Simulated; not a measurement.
# LiOs3: a trial structure relaxed

Where does LiOs3 go from the start given, A15 type (Pm-3n, No. 223)?

Program: an electronic-structure code. Level of theory: DFT r2SCAN, scalar-relativistic, plane waves, PAW. These are calculated values, not measurements.

### 1 Starting point

The structure is cubic, space group Pm-3n (No. 223). Conventional cell: a = 4.761 Å, b = 4.761 Å, c = 4.761 Å, α = 90.00°, β = 90.00°, γ = 90.00°. Li (site symmetry m-3) is surrounded by 12 Os at 2.66 Å. Around Os (site symmetry -4m2) lie 2 Os at 2.38 Å and 4 Li at 2.66 Å.

As a file:

```cif
data_structure
_symmetry_space_group_name_H-M 'Pm-3n'
_symmetry_Int_Tables_number 223
_cell_length_a 4.7607
_cell_length_b 4.7607
_cell_length_c 4.7607
_cell_angle_alpha 90.000
_cell_angle_beta 90.000
_cell_angle_gamma 90.000
_cell_volume 107.90
loop_
_atom_site_label
_atom_site_type_symbol
_atom_site_symmetry_multiplicity
_atom_site_Wyckoff_symbol
_atom_site_fract_x
_atom_site_fract_y
_atom_site_fract_z
_atom_site_occupancy
Li1 Li 2 a 0.00000 0.00000 0.00000 1
Os1 Os 6 c 0.00000 0.50000 0.25000 1
```

This is candidate A: A15 type (Pm-3n, No. 223).

### 2 Quick check of gap, pressure and forces (candidate A)

input.yaml

```yaml
crystal:
  lattice:
    - [4.7607260371, 0.0, 0.0]
    - [0.0, 4.7607260371, 0.0]
    - [0.0, 0.0, 4.7607260371]
  atoms:
    - { symbol: Li, position: [0.0, 0.0, 0.0] }
    - { symbol: Li, position: [0.5, 0.5, 0.5] }
    - { symbol: Os, position: [0.0, 0.5, 0.25] }
    - { symbol: Os, position: [0.0, 0.5, 0.75] }
    - { symbol: Os, position: [0.25, 0.0, 0.5] }
    - { symbol: Os, position: [0.75, 0.0, 0.5] }
    - { symbol: Os, position: [0.5, 0.75, 0.0] }
    - { symbol: Os, position: [0.5, 0.25, 0.0] }
basis:
  ecutwfc: 500
kpoints:
  mp_grid: { grid: [4, 4, 4] }
hamiltonian:
  xc: r2scan
scf:
  occupations: { method: gaussian, width: 0.1 }
  lower_state_search: "off"
output:
  forces: true
  stress: true
  eigenvalues: true
```

Started as:

```bash
> dft run input.yaml --threads 1 --pin off --max-ram 2560MiB --backend cpu --events-out ev --progress --plain --runs-dir out
```

What it wrote:

```text
[... 34 lines left out ...]
SCF 1 converged in 7 iterations: F = -68791.609198 eV  dr2 = 5.16e-8
SCF converged after 7 iterations
Free energy (F): -68791.609198 eV
Harris-Foulkes:  -68791.609198 eV  (|F-HF|=3.75e-9)
Internal energy: -68791.573900 eV  (E = F + TS)
E sigma→0 (E₀):  -68791.591549 eV
Entropy (-TS):   -0.035298 eV (-4.412 meV/atom)
Fermi energy:    20.825613 eV
--- Per-component energies (eV) ---
  E_band       = -1047.104262
  E_kinetic    = 3428.601153
  E_local      = -6469.662049  (includes V_loc(G=0)·N_el)
  E_nonlocal   = -72.014454
  E_hartree    = 2599.693298
  E_xc         = -1536.317083
  E_vxc        = -1912.153131  (∫ρ·V_xc dr)
  E_paw        = -54279.272218  (= ΣΔE_a)
  E_vpaw       = -1333.849992  (= ΣTr[D̂ρ^β])
  E_aug_tail   = -0.001147  (compensation charges beyond the density's cutoff)
  E_vtau       = 112.596075  (kinetic-family band-sum trace: ∫τ·v_τ [+ j·A + Jᵃ·Aᵃ] dr)
  E_ewald      = -12460.291324
  E_core_change = -2.310077  (= ΣΔE_core)
  E_smearing   = -0.035298  (= −TS)
  E_closure    = 0.000000  (closes the sum)
  Σ components = -68791.609198   (vs F -68791.609198, Δ=0.00e0)
--- Forces (eV/Å), atoms counted from 1 ---
  atom   1  Li     0.00000000     0.00000000     0.00000000
  atom   2  Li     0.00000000    -0.00000000    -0.00000000
  atom   3  Os    -0.00000000     0.00000000     0.00000000
  atom   4  Os    -0.00000000     0.00000000    -0.00000000
  atom   5  Os     0.00000000     0.00000000     0.00000000
  atom   6  Os    -0.00000000    -0.00000000     0.00000000
  atom   7  Os    -0.00000000     0.00000000     0.00000000
  atom   8  Os     0.00000000    -0.00000000     0.00000000
  max |Σ_I F_I| component: 3.82e-17 eV/Å
--- Stress (GPa, compression-positive) ---
       -0.219375      -0.000000       0.000000
       -0.000000      -0.219375       0.000000
        0.000000       0.000000      -0.219375
  P = ⅓ Tr σ = -0.2194 GPa (-2.194 kbar)
--- Band table (eV; the first three rows and the last of 10) ---
  k-point 0: bands = ["-68.0016", "-67.9606", "-67.9606", "-67.7877", "-67.7877", "-67.7877", "-28.0598", "-28.0598", "-27.9155", "-26.8508", "-26.8508", "-26.8508", "-26.4878", "-26.4878", "-26.4878", "-26.4874", "-26.4874", "-26.4874", "-26.3830", "-26.3830", "-26.3830", "-26.0560", "-26.0560", "-26.0560", "-25.7069", "-25.7000", "10.4762", "13.0734", "13.0734", "13.9222", "13.9222", "13.9222", "14.2339", "15.5388", "15.5388", "15.5388", "15.9267", "16.2249", "17.2935", "17.2935", "17.2935", "17.3751", "17.3751", "17.3751", "17.3860", "17.3860", "20.5563", "20.5563", "20.5563", "21.7454", "21.7454", "22.1557", "22.1557", "22.1557", "22.1642", "22.1642", "22.1642", "22.9226", "22.9226", "25.4969", "25.4969", "25.4969"]
  k-point 1: bands = ["-67.9912", "-67.9650", "-67.9399", "-67.8149", "-67.7877", "-67.7877", "-28.0491", "-27.9981", "-27.7303", "-26.8423", "-26.8423", "-26.7966", "-26.5454", "-26.5414", "-26.5414", "-26.4722", "-26.4260", "-26.4260", "-26.3992", "-26.3992", "-26.3984", "-26.3638", "-26.0569", "-26.0569", "-25.6998", "-25.6974", "10.9882", "12.8499", "13.5659", "13.9212", "14.1875", "14.1875", "14.7226", "15.1879", "15.7701", "15.7701", "15.8563", "16.3375", "16.3375", "16.4435", "16.6452", "17.2383", "17.8912", "17.9293", "18.2772", "18.2772", "20.1090", "20.4183", "20.4183", "21.0936", "21.2362", "21.8319", "21.8319", "21.9617", "22.1015", "22.1015", "22.5168", "22.6111", "22.6974", "24.7023", "24.7023", "25.0440"]
  k-point 2: bands = ["-67.9763", "-67.9763", "-67.8795", "-67.8795", "-67.7877", "-67.7877", "-28.0213", "-28.0213", "-27.0776", "-27.0776", "-26.8345", "-26.8345", "-26.6688", "-26.6688", "-26.5549", "-26.5549", "-26.4354", "-26.4354", "-26.4308", "-26.4308", "-26.3886", "-26.3886", "-26.0579", "-26.0579", "-25.6944", "-25.6944", "12.0806", "12.0806", "13.9064", "13.9064", "14.5617", "14.5617", "14.8030", "14.8030", "15.4665", "15.4665", "16.7519", "16.7519", "16.9236", "16.9236", "17.0649", "17.0649", "17.8633", "17.8633", "18.0761", "18.0761", "19.4358", "19.4358", "20.3871", "20.3871", "20.8070", "20.8070", "22.0387", "22.0387", "22.7471", "22.7471", "22.7903", "22.7903", "22.9156", "22.9156", "23.4970", "23.4970"]
  k-point 9: bands = ["-67.8815", "-67.8815", "-67.8815", "-67.8815", "-67.8815", "-67.8815", "-27.0988", "-27.0988", "-27.0988", "-27.0988", "-27.0988", "-27.0988", "-26.7855", "-26.7855", "-26.5324", "-26.5324", "-26.5324", "-26.5324", "-26.5324", "-26.5324", "-26.4475", "-26.4475", "-26.4475", "-26.4475", "-25.6808", "-25.6808", "14.8332", "14.8332", "14.8332", "14.8332", "14.8332", "14.8332", "16.2907", "16.2907", "16.2907", "16.2907", "16.2907", "16.2907", "16.4149", "16.4149", "17.6810", "17.6810", "17.6810", "17.6810", "17.7505", "17.7505", "17.7505", "17.7505", "17.7505", "17.7505", "20.6928", "20.6928", "20.6928", "20.6928", "20.6928", "20.6928", "22.5237", "22.5237", "22.5237", "22.5237", "22.5237", "22.5237"]
```

Wall time 10 s (1 thread of Arm Neoverse V1, shared host); peak memory 0.57 GiB.

The probe gives pressure -0.2 GPa, largest force 0.00 eV/Å, gap on this mesh none (metal). The gap decides the next run's mesh: 8×8×8 points.

(Part 1 of 2 ends here.)
